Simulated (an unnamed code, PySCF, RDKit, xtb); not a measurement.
# Isomers of TiI2F2, a sample narrowed down, part 2 of 2

Which of a sample of isomers of TiI2F2 is the most stable in the gas at 298.15 K, and what are its properties? The sample is small against all isomers, and the most stable one of this formula need not be in it. One structure proposed beforehand is put among the starts (marked given), to see whether the search confirms or beats it.

xtb, the unnamed code and PySCF; isolated molecules. Earlier steps stand in the parts before.

## (13) Density, orbitals and dipole (PBE0/def2-TZVPD)

File input.yaml:

```yaml
crystal:
  periodic: [false, false, false]
  atoms:
    - symbol: F
      position_ang: [-1.014752, 0.798502, -0.537089]
    - symbol: F
      position_ang: [0.984855, 1.208863, 1.379283]
    - symbol: I
      position_ang: [-1.985394, 2.961879, 2.057229]
    - symbol: I
      position_ang: [-1.447933, -1.125159, 2.372757]
    - symbol: Ti
      position_ang: [-0.697897, 0.969420, 1.141046]
basis:
  gaussian: {orbitals: def2-TZVPD}
hamiltonian: {xc: pbe0}
output: {forces: true, orbitals: {seedname: orbitals}}
```

Launch:

```console
dft run input.yaml --threads 2 --pin off --max-ram 5220MiB --events-out events.jsonl --progress --plain --runs-dir runs
```

What it wrote, cut to the lines that bear on the results:

```text
Warning: RAYON_NUM_THREADS=2 ignored (pool sized by the plan → 2); use --threads N
Functional definition: PBE0
  name "PBE0"
[...]
1802 factors; their error is unknown
[...]
mean field -44750.83858711 eV, -1644.5629848686 hartree, gradient 2.0e-5 eV, S^2 0.000000; 0 other end points of the search recorded, 0 dependent functions left out
[...]
reference -44750.83863312 eV, -1644.5629865592 hartree; 45, 45 occupied and 201, 201 virtual orbitals, 1802 factors
Total energy: -44750.83863312 eV, -1644.5629865592 hartree
Atom 0 at    -1.014752     0.798502    -0.537089 Å, force    -0.133569    -0.066106    -0.625503 eV/Å
Atom 1 at     0.984855     1.208863     1.379283 Å, force     0.627984     0.090819     0.104359 eV/Å
Atom 2 at    -1.985394     2.961879     2.057229 Å, force    -0.013945     0.048936     0.004371 eV/Å
Atom 3 at    -1.447933    -1.125159     2.372757 Å, force    -0.001269    -0.049734     0.011678 eV/Å
Atom 4 at    -0.697897     0.969420     1.141046 Å, force    -0.479201    -0.023914     0.505096 eV/Å
Dipole moment:    -0.086325    -0.004344     0.091006 e Å
```

Wall time 17 s (2 threads of Arm Neoverse V1, shared host); peak memory 1 GiB.

## (14) Electronic excitations (TD-PBE0/def2-SVPD)

An in-house driver calls PySCF's response routines at TD-PBE0/def2-SVPD; it has no typed input.

What it wrote:

```text
coarse grid: 34104 points
cycle   1  E = -1641.1789530272  dE = -6.030e+01  |g| = 4.172e+00  |ddm| = 1.373e+01
cycle   2  E = -1619.0849658330  dE =  2.209e+01  |g| = 8.512e+00  |ddm| = 1.377e+01
cycle   3  E = -1642.2285469665  dE = -2.314e+01  |g| = 2.612e+00  |ddm| = 9.025e+00
cycle   4  E = -1641.8844151814  dE =  3.441e-01  |g| = 3.486e+00  |ddm| = 5.549e+00
cycle   5  E = -1644.0200473654  dE = -2.136e+00  |g| = 8.283e-01  |ddm| = 1.502e+00
cycle   6  E = -1644.1465005703  dE = -1.265e-01  |g| = 5.324e-01  |ddm| = 1.032e+00
cycle   7  E = -1644.1934733567  dE = -4.697e-02  |g| = 2.148e-01  |ddm| = 3.738e-01
cycle   8  E = -1644.2053029951  dE = -1.183e-02  |g| = 1.122e-02  |ddm| = 1.853e-01
cycle   9  E = -1644.2053380342  dE = -3.504e-05  |g| = 6.955e-03  |ddm| = 2.563e-02
cycle  10  E = -1644.2053533650  dE = -1.533e-05  |g| = 1.826e-03  |ddm| = 8.385e-03
cycle  11  E = -1644.2053545956  dE = -1.231e-06  |g| = 2.823e-04  |ddm| = 2.887e-03
final grid: 64552 points
cycle  12  E = -1644.2053119953  dE =  1.104e-07  |g| = 9.982e-04  |ddm| = 1.758e-03
cycle  13  E = -1644.2053083334  dE =  3.662e-06  |g| = 3.859e-03  |ddm| = 4.387e-03
cycle  14  E = -1644.2053122661  dE = -3.933e-06  |g| = 3.981e-05  |ddm| = 3.439e-03
cycle  15  E = -1644.2053122667  dE = -6.949e-10  |g| = 2.684e-05  |ddm| = 7.681e-05
converged SCF energy = -1644.2053122667

Static polarisability (au): isotropic 109.603, principal 81.294 97.028 150.486

Singlet excitations
state   eV       nm        f      main configurations
  1   3.1405    394.8   0.00000   H-1->L 0.99
  2   3.1711    391.0   0.03787   H->L 0.84, H-2->L+1 0.09
  3   3.1960    387.9   0.00013   H->L+1 0.90, H-2->L 0.09
  4   3.3545    369.6   0.00015   H-2->L 0.91, H->L+1 0.09
  5   3.5053    353.7   0.00023   H-1->L+1 0.54, H->L+2 0.43
  6   3.5914    345.2   0.00193   H->L+2 0.45, H-3->L 0.31, H-1->L+1 0.23
  7   3.7525    330.4   0.00031   H-1->L+2 0.99
  8   3.7854    327.5   0.03612   H-2->L+1 0.79, H-4->L 0.12

Triplet excitations (Tamm-Dancoff, eV): 2.6906 2.9922 3.1029
```

The roots found:

```tsv
excited state	energy (eV)	strength
1	3.140	0.0000
2	3.171	0.0379
3	3.196	0.0001
4	3.354	0.0001
5	3.505	0.0002
6	3.591	0.0019
7	3.752	0.0003
8	3.785	0.0361
```

## (15) The cation at the same geometry (PBE0/def2-TZVPD)

Edit input.yaml of step 13 so:

```diff
@@ -1 +1,4 @@
+basis:
+  gaussian:
+    orbitals: def2-TZVPD
 crystal:
@@ -13,5 +16,7 @@
       position_ang: [-0.697897, 0.969420, 1.141046]
-basis:
-  gaussian: {orbitals: def2-TZVPD}
-hamiltonian: {xc: pbe0}
-output: {forces: true, orbitals: {seedname: orbitals}}
+total_charge: 1
+magnetization:
+  spin_polarized: true
+  initial_magnetization: 1
+hamiltonian:
+  xc: {name: PBE0}
```

Launch:

```console
dft run input.yaml --threads 2 --pin off --max-ram 5220MiB --events-out events.jsonl --progress --plain --runs-dir runs
```

What it wrote:

```text
Warning: RAYON_NUM_THREADS=2 ignored (pool sized by the plan → 2); use --threads N
[... 2 set-up lines as earlier in the session ...]
  parameter a = 0.25
  parameter kappa = 0.804
  parameter beta = 0.06672455060314922
  exchange = (1 - a)*pbe_x(kappa = kappa, mu = beta*pi^2/3) + a*exact_x
  correlation = pbe_c(beta = beta)
1802 factors; their error is unknown
mean field evaluation 1: about -44711.0663 eV, gradient 8.9e1 eV
mean field evaluation 2: about -43910.2755 eV, gradient 3.2e2 eV
mean field evaluation 4: about -44659.2161 eV, gradient 1.8e2 eV
mean field evaluation 8: about -44740.4017 eV, gradient 5.1e-1 eV
mean field evaluation 16: about -44740.9927 eV, gradient 2.8e-2 eV
mean field evaluation 32: about -44740.9927 eV, gradient 4.0e-5 eV
mean field -44740.99268138 eV, -1644.2011545068 hartree, gradient 1.2e-5 eV, S^2 0.785860; 6 other end points of the search recorded, 0 dependent functions left out
reference -44740.99272432 eV, -1644.2011560846 hartree; 45, 44 occupied and 201, 202 virtual orbitals, 1802 factors
Total energy: -44740.99272432 eV, -1644.2011560846 hartree
```

Wall time 59 s (2 threads of Arm Neoverse V1, shared host); peak memory 1.4 GiB.

Difference from the parent: 9.85 eV.

## (16) The anion at the same geometry (PBE0/def2-TZVPD)

File input.yaml:

```yaml
crystal:
  periodic: [false, false, false]
  atoms:
    - {symbol: F, position_ang: [-1.014752, 0.798502, -0.537089]}
    - {symbol: F, position_ang: [0.984855, 1.208863, 1.379283]}
    - {symbol: I, position_ang: [-1.985394, 2.961879, 2.057229]}
    - {symbol: I, position_ang: [-1.447933, -1.125159, 2.372757]}
    - {symbol: Ti, position_ang: [-0.697897, 0.969420, 1.141046]}
basis:
  gaussian:
    orbitals: def2-TZVPD
total_charge: -1
magnetization:
  spin_polarized: true
  initial_magnetization: 1
hamiltonian:
  xc: {name: PBE0}
scf:
  lower_state_search: "off"
```

Launch:

```console
dft run input.yaml --threads 2 --pin off --max-ram 5220MiB --events-out events.jsonl --progress --plain --runs-dir runs
```

What it wrote, cut to the lines that bear on the results:

```text
Warning: RAYON_NUM_THREADS=2 ignored (pool sized by the plan → 2); use --threads N
[... 2 set-up lines as earlier in the session ...]
[...]
1802 factors; their error is unknown
[...]
mean field -44753.17771751 eV, -1644.6489463250 hartree, gradient 8.2e-6 eV, S^2 0.753280; 0 other end points of the search recorded, 0 dependent functions left out
reference -44753.17777470 eV, -1644.6489484268 hartree; 46, 45 occupied and 200, 201 virtual orbitals, 1802 factors
Total energy: -44753.17777470 eV, -1644.6489484268 hartree
Checks for a lower state left out: stability, starts, cluster_reference, orbital_swaps, neighbouring_geometries, increment
```

It took 21 s on 2 threads of Arm Neoverse V1, shared host; peak memory 1.1 GiB.

Parent less the species with the added electron: 2.34 eV.

## (17) The triplet at the same geometry (PBE0/def2-TZVPD)

Edit input.yaml of step 16 so:

```diff
@@ -9,11 +9,5 @@
 basis:
-  gaussian:
-    orbitals: def2-TZVPD
-total_charge: -1
-magnetization:
-  spin_polarized: true
-  initial_magnetization: 1
-hamiltonian:
-  xc: {name: PBE0}
-scf:
-  lower_state_search: "off"
+  gaussian: {orbitals: def2-TZVPD}
+magnetization: {spin_polarized: true, initial_magnetization: 2}
+hamiltonian: {xc: pbe0}
+total_charge: 0
```

Launch:

```console
dft run input.yaml --threads 2 --pin off --max-ram 5220MiB --events-out events.jsonl --progress --plain --runs-dir runs
```

What it wrote, cut to the lines that bear on the results:

```text
Warning: RAYON_NUM_THREADS=2 ignored (pool sized by the plan → 2); use --threads N
[... 7 set-up lines as earlier in the session ...]
1802 factors; their error is unknown
mean field evaluation 1: about -44740.5190 eV, gradient 4.3e1 eV
mean field evaluation 2: about -44702.4052 eV, gradient 9.9e1 eV
mean field evaluation 4: about -44747.2548 eV, gradient 1.1e1 eV
mean field evaluation 8: about -44747.7200 eV, gradient 2.0e-1 eV
mean field evaluation 16: about -44748.3137 eV, gradient 2.0e-2 eV
mean field evaluation 32: about -44748.3137 eV, gradient 1.3e-4 eV
mean field evaluation 64: about -44748.0029 eV, gradient 8.9e-4 eV
mean field -44748.31374251 eV, -1644.4701985408 hartree, gradient 1.5e-5 eV, S^2 2.007217; 7 other end points of the search recorded, 0 dependent functions left out
reference -44748.31379004 eV, -1644.4702002873 hartree; 46, 44 occupied and 200, 202 virtual orbitals, 1802 factors
Total energy: -44748.31379004 eV, -1644.4702002873 hartree
```

Wall time 99 s (2 threads of Arm Neoverse V1, shared host); peak memory 1.9 GiB.

It lies 2.52 eV above the singlet.

## (18) Results

The summary covers parts 1 to 2.

| quantity | value |
| --- | --- |
| lowest structure found | [F][Ti]([F])([I])[I], singlet |
| next finalist | [F][Ti]([F])([I])[I] ‡, triplet, 37.9 kcal/mol higher in G |
| share at equilibrium, among the finalists | 100.0 % |
| funnel | 8 starts, 3 minima at GFN2-xTB, 4 screening runs, 3 relaxed, 2 ranked |
| dipole moment (PBE0/def2-TZVPD) | 0.60 D |
| HOMO energy (PBE0/def2-TZVPD) | -8.06 eV |
| LUMO energy (PBE0/def2-TZVPD) | -3.64 eV |
| HOMO–LUMO gap (PBE0/def2-TZVPD) | 4.42 eV |
| lowest excitation (TD-PBE0/def2-SVPD) | 3.14 eV (f = 0.000) |
| strongest of the states computed, same level | 3.17 eV (f = 0.038) |
| lowest triplet excitation, same level, Tamm-Dancoff | 2.69 eV |
| vertical ionisation energy | 9.85 eV |
| vertical electron affinity | 2.34 eV |
| vertical triplet less singlet | +2.52 eV |

**Reading.** `[F][Ti]([F])([I])[I]` comes out lowest. Among the finalists first place is clear (37.9 kcal/mol); structures outside the list aren't covered. HF/STO-3G, r2SCAN-D4/def2-SVP, PBE0-D4/def2-SVP and MP2/def2-SVP already put its bonding pattern lowest among the structures in one piece; HF/def2-SVP favours the triplet [F][Ti]([F])([I])[I] ‡. Spin-orbit coupling, which matters for elements this heavy, is left out. The structure proposed beforehand is the winner. Lowest found is not proven lowest: the search is finite, and each finalist counts with one conformer. Only 1 drawn pattern was tried, so whole families of isomers are missing, and the result ranks this sample alone.

‡ marks the bonded skeleton alone, with all bonds drawn single: no Lewis structure was assigned that passes a check against the bond lengths.
